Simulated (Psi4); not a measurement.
# UB97-3c/def2-mTZVP (density fitting, core potential) run of CIF2 (SMILES F[C](F)I)

Aim: the energy change on altering one bond length of CIF2 at UB97-3c/def2-mTZVP (density fitting, core potential), from 2 runs. 

Program for the calculation: Psi4 1.11.

5 further runs of the same task are left out: 3 for a known fault of the program, 2 that didn't finish.

**1. Starting point**

CIF2: 4 atoms, total charge 0, spin state doublet. As SMILES, `F[C](F)I`. The coordinates come from a PBE0-D4/def2-TZVP relaxation.

Bond lengths: F1–C2 1.314 Å, C2–F3 1.314 Å, C2–I4 2.114 Å. Angles: F1–C2–F3 109.8°, F1–C2–I4 114.8°, F3–C2–I4 114.8°.

**2. The energy at UB97-3c/def2-mTZVP (density fitting, core potential)**

Input file job.dat:

```
memory 1600 MB

molecule mol {
  0 2
  F
  C 1 1.313528
  F 2 1.31351 1 109.7821
  I 2 2.11361 3 114.82595 1 131.15374
  symmetry c1
}

set reference uks
set scf_type df

e_tot, wfn = energy("b97-3c", return_wfn=True)
```

Command:

```
$ psi4 -i job.dat -o job.out -n 1
```

job.out:

```text
[...]
    !!!  WARNING: ECP capability is in beta. Please check occupations closely.  !!!
[...]
  Running in c1 symmetry.
[...]
  Nuclear repulsion =  182.572042384114724
[...]
  Multiplicity = 2
[...]
  Nalpha       = 25
  Nbeta        = 24
[...]
    Number of basis functions: 93
[...]
   @DF-UKS iter   1:  -534.95839146078629   -1.54137e+00   1.26498e-02 DIIS/ADIIS
[...]
   @DF-UKS iter  12:  -535.72297195280021   -2.05400e-08   5.74825e-07 DIIS
[...]
   @S^2 Observed:                7.537535728E-01
[...]
    Orbital Energies [Eh]
    ---------------------
    Alpha Occupied:
       1A    -24.309409     2A    -24.309403     3A    -10.106476
       4A     -6.688813     5A     -4.753436     6A     -4.737842
       7A     -4.736692     8A     -1.873535     9A     -1.869083
      10A     -1.868238    11A     -1.855342    12A     -1.855323
      13A     -1.230179    14A     -1.168571    15A     -0.703854
      16A     -0.627671    17A     -0.551771    18A     -0.500339
      19A     -0.495876    20A     -0.421520    21A     -0.398548
      22A     -0.372662    23A     -0.269332    24A     -0.257672
      25A     -0.203924
    Alpha Virtual:
[...]
  @DF-UKS Final Energy:  -535.72297195280021
   => Energetics <=
    Nuclear Repulsion Energy =            182.5720423841147237
    One-Electron Energy =               -1210.4983968561248275
    Two-Electron Energy =                 541.0565023611856077
    DFT Exchange-Correlation Energy =     -48.8385207644730386
    Empirical Dispersion Energy =          -0.0145990775025906
    VV10 Nonlocal Energy =                  0.0000000000000000
    Total Energy =                       -535.7229719528002079
[...]
 Multipole Moments:
 ------------------------------------------------------------------------------------
     Multipole            Electronic (a.u.)      Nuclear  (a.u.)        Total (a.u.)
 ------------------------------------------------------------------------------------
 L = 1.  Multiply by 2.5417464519 to convert [e a0] to [Debye]
 Dipole X            :        -27.8046659           27.7076815           -0.0969845
 Dipole Y            :         33.0582322          -32.9450713            0.1131609
 Dipole Z            :         23.2433157          -23.1637148            0.0796009
 Magnitude           :                                                    0.1689606
[...]
```

Wall time 7.8 s (1 thread of Intel Xeon Platinum 8488C (Sapphire Rapids), shared host); peak memory 0.43 GiB.

**3. The distorted shape at the same level**

Input file cf2i.py:

```python
import psi4

psi4.set_memory('1600 MB')
psi4.set_num_threads(1)
psi4.core.set_output_file('run.log', False)

m = psi4.geometry("""
0 2
F      2.66772070     2.53332905     1.83926099
C      0.27891791     2.18637533     1.26081582
F     -0.47772276    -2.56133479     0.02343260
I     -1.22908354     4.84918841    -1.30599917
units bohr
symmetry c1
""")

psi4.set_options(dict(reference='uks', scf_type='df'))

e_tot = psi4.energy('b97-3c', molecule=m)
print(f'total energy {e_tot:.8f} hartree = {e_tot * 27.211386:.5f} eV')
```

Command:

```
$ python cf2i.py
```

run.log:

```text
[...]
    !!!  WARNING: ECP capability is in beta. Please check occupations closely.  !!!
[...]
  Running in c1 symmetry.
[...]
  Nuclear repulsion =  153.651517529495777
[...]
  Multiplicity = 2
[...]
  Nalpha       = 25
  Nbeta        = 24
[...]
    Number of basis functions: 93
[...]
   @DF-UKS iter   1:  -534.66715599787585   -1.79322e+00   1.35242e-02 ADIIS/DIIS
[...]
   @DF-UKS iter  18:  -535.59510881472499   -1.03926e-07   7.63568e-07 DIIS
[...]
   @S^2 Observed:                7.858544258E-01
[...]
    Orbital Energies [Eh]
    ---------------------
    Alpha Occupied:
       1A    -24.373672     2A    -24.177942     3A    -10.128027
       4A     -6.731782     5A     -4.794552     6A     -4.783453
       7A     -4.778850     8A     -1.915190     9A     -1.912427
      10A     -1.908871    11A     -1.899549    12A     -1.899267
      13A     -1.249091    14A     -0.982365    15A     -0.737554
      16A     -0.647985    17A     -0.510852    18A     -0.507916
      19A     -0.468218    20A     -0.336722    21A     -0.311511
      22A     -0.299843    23A     -0.279752    24A     -0.278378
      25A     -0.270472
    Alpha Virtual:
[...]
  @DF-UKS Final Energy:  -535.59510881472499
   => Energetics <=
    Nuclear Repulsion Energy =            153.6515175294957771
    One-Electron Energy =               -1152.6429551903988795
    Two-Electron Energy =                 512.0366548910049005
    DFT Exchange-Correlation Energy =     -48.6295178434396220
    Empirical Dispersion Energy =          -0.0108082013871314
    VV10 Nonlocal Energy =                  0.0000000000000000
    Total Energy =                       -535.5951088147249948
[...]
 Multipole Moments:
 ------------------------------------------------------------------------------------
     Multipole            Electronic (a.u.)      Nuclear  (a.u.)        Total (a.u.)
 ------------------------------------------------------------------------------------
 L = 1.  Multiply by 2.5417464519 to convert [e a0] to [Debye]
 Dipole X            :        -21.2940038           21.4086555            0.1146516
 Dipole Y            :         45.5419712          -43.4795082            2.0624630
 Dipole Z            :        -23.7690969           23.5937828           -0.1753140
 Magnitude           :                                                    2.0730734
[...]
```

The script printed:

```text
total energy -535.59510881 hartree = -14574.28525 eV
```

It took 9 s on 1 thread of Intel Xeon Platinum 8488C (Sapphire Rapids), shared host; peak memory 0.41 GiB.

**4. Outcome**

At UB97-3c/def2-mTZVP (density fitting, core potential):

| quantity | value |
| --- | --- |
| first shape: total energy | -535.72297 Eh |
| first shape: dipole moment | 0.43 D |
| first shape: HOMO energy (highest over α and β) | -5.55 eV |
| first shape: LUMO energy (lowest over α and β) | -3.76 eV |
| first shape: ⟨S²⟩ | 0.754 |
| distorted shape: total energy | -535.59511 Eh |
| distorted shape: dipole moment | 5.27 D |
| distorted shape: HOMO energy (highest over α and β) | -6.89 eV |
| distorted shape: LUMO energy (lowest over α and β) | -6.18 eV |
| distorted shape: ⟨S²⟩ | 0.786 |
| energy change with the C2–F3 bond stretched from 1.314 to 2.627 Å | 3.479 eV |

With the C2–F3 bond stretched from 1.314 to 2.627 Å the energy rises by 3.48 eV (336 kJ/mol). The first shape isn't relaxed at this level, so the change isn't measured from a minimum.
